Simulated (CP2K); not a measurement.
# GFN2-xTB run of CH5ClGe (SMILES [CH3][GeH2][Cl]), part 2 of 2

CP2K 2026.2. Earlier steps stand in the parts before.

## (3) The distorted shape, same level

molecule.xyz

```xyz
8

C     -0.442376     0.751906    -0.461663
Ge     0.303105    -0.706192     0.058555
Cl     1.690594    -0.203940     1.991150
H     -0.070128     1.681947    -0.526381
H     -1.248650     1.310065     0.579179
H     -1.305095     0.702989    -1.287301
H      1.298012    -1.266791    -0.861592
H     -0.379469    -1.998865     0.516242
```

job.inp

```
&FORCE_EVAL
    METHOD QUICKSTEP
    &DFT
        CHARGE 0
        MULTIPLICITY 1
        # Quickstep
        &QS
            METHOD XTB
            EPS_DEFAULT 1.0E-10
            &XTB
                GFN_TYPE TBLITE
                &TBLITE
                    METHOD GFN2
                &END
                CHECK_ATOMIC_CHARGES F
            &END
        &END
        # cluster boundary conditions
        &POISSON
            PERIODIC NONE
            POISSON_SOLVER ANALYTIC
        &END
        # SCF settings
        &SCF
            SCF_GUESS ATOMIC
            EPS_SCF 1.0E-07
            MAX_SCF 150
            ADDED_MOS 8
            &DIAGONALIZATION
                ALGORITHM STANDARD
            &END
            &MIXING
                METHOD DIRECT_P_MIXING
                ALPHA 0.4
            &END
            &SMEAR ON
                METHOD FERMI_DIRAC
                ELECTRONIC_TEMPERATURE [K] 300
            &END
        &END
        # extra output
        &PRINT
            &MOMENTS
                PERIODIC F
                REFERENCE COM
                MAX_MOMENT 1
            &END
            &MO ON
                ENERGIES T
                OCCUPATION_NUMBERS T
                NDIGITS 6
                &EACH
                    QS_SCF 0
                &END
                ADD_LAST NUMERIC
            &END
            &HIRSHFELD OFF
            &END
        &END
    &END
    # structure
    &SUBSYS
        # box in angstrom
        &CELL
            ABC [angstrom] 13 13.7 13.3
            PERIODIC NONE
        &END
        &TOPOLOGY
            COORD_FILE_NAME molecule.xyz
            COORD_FILE_FORMAT XYZ
            &CENTER_COORDINATES
            &END
        &END
    &END
    # extra output
    &PRINT
        &FORCES ON
        &END
    &END
&END
&GLOBAL
    PROJECT_NAME job
    RUN_TYPE ENERGY_FORCE
    PRINT_LEVEL MEDIUM
&END
```

On the command line:

```bash
OMP_NUM_THREADS=1 cp2k.psmp -i job.inp > job.out 2>&1
```

Output:

```text
CP2K| version string:                                       CP2K version 2026.2
 CP2K| Input file name                                                   job.inp

 GLOBAL| Basis set file name                                           BASIS_SET
 GLOBAL| Potential file name                                           POTENTIAL
 GLOBAL| Coordinate file name                                       molecule.xyz
 GLOBAL| Method name                                                        CP2K
 GLOBAL| Project name                                                        job
 GLOBAL| Run type                                                   ENERGY_FORCE
 GLOBAL| FFT library                                                       FFTW3
 GLOBAL| Diagonalization library                                       ScaLAPACK
 GLOBAL| Global print level                                               MEDIUM
 GLOBAL| Total number of message passing processes                             1
 GLOBAL| Number of threads for this process                                    1
 GLOBAL| CPU model name                                                  UNKNOWN

 CELL| Volume [angstrom^3]:                                          2368.730000
 CELL| Vector a [angstrom]:      13.000     0.000     0.000   |a| =    13.000000
 CELL| Vector b [angstrom]:       0.000    13.700     0.000   |b| =    13.700000
 CELL| Vector c [angstrom]:       0.000     0.000    13.300   |c| =    13.300000
 CELL| Angle (b,c), alpha [degree]:                                    90.000000
 CELL| Angle (a,c), beta  [degree]:                                    90.000000
 CELL| Angle (a,b), gamma [degree]:                                    90.000000
 CELL| Numerically orthorhombic:                                             YES
 CELL| Periodicity                                                          NONE

 GENERATE|  Preliminary Number of Bonds generated:                             0
 GENERATE|  Achieved consistency in connectivity generation.

                  #####   #####        #     #   #     #       #
                 #     # #     #      #    ##### #     #   # #####  ####
                 #     # #           #       #   ###   #       #   #    #
                 #     #  #####     #        #   #  #  #   #   #   ######
                 #   # #       #   #         #   #   # #   #   #   #
                 #    #  #     #  #          #   #  #  # # #   #    #   #
                  #### #  #####  #           #   ###   ##  #   #     ###

                                   GFN2-xTB
                                 Version 0.0

 xTB| Parameter file                                             xTB1_parameters
 xTB| Basis expansion STO-NG                                                   6
 xTB| Basis expansion STO-NG for Hydrogen                                      4
 xTB| Repulsive pair potential accuracy                               0.1000E-09
 xTB| Repulsive enhancement factor                                      0.000000
 xTB| Halogen interaction potential                                            T
 xTB| Halogen interaction potential cutoff radius                         20.000
 xTB| Nonbonded interactions                                                   F
 xTB| vdW potential type:                                              DFTD3(BJ)
 xTB| D3 Dispersion: Parameter                                         dftd3.dat
 xTB| Huckel constants ks kp kd                        1.850     2.250     2.000
 xTB| Huckel constants ksp k2sh                                  2.080     2.850
 xTB| Mataga-Nishimoto exponent                                            2.000
 xTB| Repulsion potential exponent                                         1.500
 xTB| Coordination number scaling kcn(s) kcn(p) kc     0.006    -0.003    -0.005
 xTB| Electronegativity scaling                                           -0.007
 xTB| Halogen potential scaling kxr kx2                          1.300     0.440
 xTB| SCC mixer:                                                       AUTO
 xTB| tblite accuracy:                                                 1.000E+00
 xTB| tblite SCC mixer damping:                                            0.400
 xTB| tblite SCC mixer iterations:                                           250
 xTB| tblite SCC mixer memory:                                               250
 xTB| tblite SCC mixer solver:                                         GVD
 xTB| tblite SCC mixer omega0:                                         1.000E-02
 xTB| tblite SCC mixer min weight:                                     1.000E+00
 xTB| tblite SCC mixer max weight:                                     1.000E+05
 xTB| tblite SCC mixer weight factor:                                  1.000E-02

 ATOMIC KIND INFORMATION

  1. Atomic kind: C                                     Number of atoms:       1

     Orbital Basis Set                                                 C _STO-4G

       Number of orbital shell sets:                                           2
       Number of orbital shells:                                               2
       Number of primitive Cartesian functions:                                8
       Number of Cartesian basis functions:                                    4
       Number of spherical basis functions:                                    4
       Norm type:                                                              3

     AE Potential information for                                         Carbon
       Gaussian exponent of the core charge distribution:               3.373250
       Electronic configuration (s p d ...):                       2   2   0   0

[... 105 lines left out ...]
 Extrapolation method: initial_guess

 Number of electrons:                                                         20
 Number of occupied orbitals:                                                 10
 Number of molecular orbitals:                                                27

 Number of orbital functions:                                                 27
 Number of independent orbital functions:                                     27

 SCF WAVEFUNCTION OPTIMIZATION

  Step     Update method      Time    Convergence         Total energy    Change
  ------------------------------------------------------------------------------
     1 TBLite/Diag 0.40E+00    0.0     0.49271219       -10.7092610705 -1.07E+01
     2 TBLite/Diag 0.40E+00    0.0     0.96108589       -10.6403779609  6.89E-02
     3 TBLite/Diag 0.40E+00    0.0     0.65421355       -11.1014575617 -4.61E-01
     4 TBLite/Diag 0.40E+00    0.0     0.06463102       -11.1082403810 -6.78E-03
     5 TBLite/Diag 0.40E+00    0.0     0.00672022       -11.1083099251 -6.95E-05
     6 TBLite/Diag 0.40E+00    0.0     0.00933810       -11.1083424523 -3.25E-05
     7 TBLite/Diag 0.40E+00    0.0     0.00464524       -11.1083849852 -4.25E-05
     8 TBLite/Diag 0.40E+00    0.0     0.00126833       -11.1083859671 -9.82E-07
     9 TBLite/Diag 0.40E+00    0.0     0.00330545       -11.1083969174 -1.10E-05
    10 TBLite/Diag 0.40E+00    0.0     0.00155532       -11.1083999803 -3.06E-06
    11 TBLite/Diag 0.40E+00    0.0     0.00016766       -11.1084001231 -1.43E-07
    12 TBLite/Diag 0.40E+00    0.0     0.00020323       -11.1084001806 -5.75E-08
    13 TBLite/Diag 0.40E+00    0.0     0.00007962       -11.1084001865 -5.97E-09
    14 TBLite/Diag 0.40E+00    0.0     0.00002307       -11.1084001868 -2.48E-10
    15 TBLite/Diag 0.40E+00    0.0     0.00000139       -11.1084001868 -1.78E-12
    16 TBLite/Diag 0.40E+00    0.0     0.00000110       -11.1084001868 -3.61E-12
    17 TBLite/Diag 0.40E+00    0.0     0.00000045       -11.1084001868 -2.95E-13
    18 TBLite/Diag 0.40E+00    0.0     0.00000005       -11.1084001868 -5.33E-15

  *** SCF run converged in    18 steps ***

  Core Hamiltonian energy:                                    -11.21186965843365
  Repulsive potential energy:                                   0.09470008928282
  Electrostatic energy:                                         0.01292662259843
  Self-consistent dispersion energy:                           -0.00416020539248
  Non-self consistent dispersion energy:                        0.00000296516898
  Correction for halogen bonding:                               0.00000000000000
  Electronic entropic energy:                                  -0.00000000000000
  Fermi energy:                                                -0.24243536529775

  Total energy:                                               -11.10840018677590
  Total energy (extrapolated to T->0):                        -11.10840018677590

 MULLIKEN POPULATION ANALYSIS

  # Atom   Element   Kind        Atomic population                    Net charge
       1     C          1                 4.095160                     -0.095160
       2     Ge         2                 3.815098                      0.184902
       3     Cl         3                 7.310519                     -0.310519
[... 4 lines of this table left out ...]
       8     H          4                 0.993199                      0.006801
 # Total charge                          20.000000                     -0.000000

 TB_DIPOLE| Dipole type                                             non-periodic
 TB_DIPOLE| Ref. Point [Bohr]      13.05033561      12.50317184      12.92406734
 TB_DIPOLE| Moment [a.u.]          -1.09485937       0.24767766      -1.26982956
 TB_DIPOLE| Moment [Debye]         -2.78285467       0.62953375      -3.22758450
 TB_DIPOLE| Derivative [a.u.]       0.00000000       0.00000000       0.00000000

 MO| EIGENVALUES AND OCCUPATION NUMBERS
 MO|
 MO|  Index      Eigenvalue [a.u.]        Eigenvalue [eV]             Occupation
 MO|      1              -1.020170             -27.760234               2.000000
 MO|      2              -0.659607             -17.948825               2.000000
 MO|      3              -0.600577             -16.342524               2.000000
[... 23 lines of this table left out ...]
 MO|     27               1.179987              32.109069               0.000000
 MO| Sum:                                                              20.000000
 MO| E(Fermi):           -0.242435 a.u.         -6.597002 eV
 MO| Band gap:            0.189962 a.u.          5.169126 eV

 ENERGY| Total FORCE_EVAL ( QS ) energy [hartree]            -11.108400186775896

 FORCES| Atomic forces [hartree/bohr]
 FORCES|   Atom     x               y               z               |f|
 FORCES|      1 -1.70804339E-01  9.68138172E-02 -8.21515476E-03   1.96505792E-01
 FORCES|      2  8.16189804E-02 -1.07467791E-01  8.05195581E-02   1.57144466E-01
 FORCES|      3 -2.50039575E-02 -7.06353163E-03 -3.34722454E-02   4.23731352E-02
[... 5 lines of this table left out ...]
 FORCES| Sum    -1.11022302E-16 -4.68375339E-17 -5.62429877E-18
 FORCES| Total atomic force                                       1.20628931E-16

 MEMORY| Estimated peak process memory [MiB]                                 140

 -------------------------------------------------------------------------------
 ----                             MULTIGRID INFO                            ----
 -------------------------------------------------------------------------------
 total grid count     :          1122              cutoff [a.u.]            1.00

 -------------------------------------------------------------------------------
 -                                                                             -
 -                                T I M I N G                                  -
 -                                                                             -
 -------------------------------------------------------------------------------
 SUBROUTINE                       CALLS  ASD         SELF TIME        TOTAL TIME
                                MAXIMUM       AVERAGE  MAXIMUM  AVERAGE  MAXIMUM
 CP2K                                 1  1.0    0.003    0.003    0.044    0.044
 qs_forces                            1  2.0    0.000    0.000    0.036    0.036
 qs_energies                          1  3.0    0.000    0.000    0.034    0.034
 scf_env_do_scf                       1  4.0    0.000    0.000    0.030    0.030
 scf_env_do_scf_inner_loop           18  5.0    0.003    0.003    0.030    0.030
 qs_scf_new_mos                      18  6.0    0.000    0.000    0.020    0.020
 cp_dbcsr_plus_fm_fm_t               20  7.9    0.000    0.000    0.012    0.012
 calculate_dm_sparse                 19  7.0    0.000    0.000    0.011    0.011
 dbcsr_multiply_generic              20  8.9    0.001    0.001    0.009    0.009
 rebuild_ks_matrix                   19  6.8    0.000    0.000    0.005    0.005
 build_tblite_ks_matrix              19  7.8    0.005    0.005    0.005    0.005
 qs_ks_update_qs_env                 18  6.0    0.000    0.000    0.005    0.005
 make_m2s                            40  9.9    0.000    0.000    0.005    0.005
 copy_dbcsr_to_fm                    37  7.4    0.000    0.000    0.004    0.004
 qs_diis_b_step                      17  7.0    0.000    0.000    0.004    0.004
 -------------------------------------------------------------------------------

 -------------------------------------------------------------------------------
```

Wall time 0.28 s (1 thread of Arm Neoverse V1, shared host).

## (4) Outcome

What follows sums up all 2 parts.

Level: GFN2-xTB.

```
                                                  quantity         value
                                 first shape: total energy  -11.20400 Eh
    first shape: dipole moment (from atomic charges alone)        2.33 D
                                  first shape: HOMO energy     -11.34 eV
                                  first shape: LUMO energy      -4.02 eV
                                first shape: HOMO–LUMO gap       7.32 eV
                     first shape: largest force on an atom    1.010 eV/Å
                             distorted shape: total energy  -11.10840 Eh
distorted shape: dipole moment (from atomic charges alone)        4.31 D
                              distorted shape: HOMO energy     -10.87 eV
                              distorted shape: LUMO energy      -5.70 eV
                            distorted shape: HOMO–LUMO gap       5.17 eV
                 distorted shape: largest force on an atom   10.105 eV/Å
                    energy change with the atoms displaced      2.602 eV
```

What this shows: With the atoms displaced the energy rises by 2.60 eV (60 kcal/mol). The first shape isn't relaxed at this level, so the change isn't measured from a minimum. The largest force (first shape) is 1.01 eV/Å: the shape isn't a stationary point for this species at this level. The dipole (first shape) comes from point charges on the atoms alone, without atomic dipoles, so it is partial. The dipole (distorted shape) comes from point charges on the atoms alone, without atomic dipoles, so it is partial.
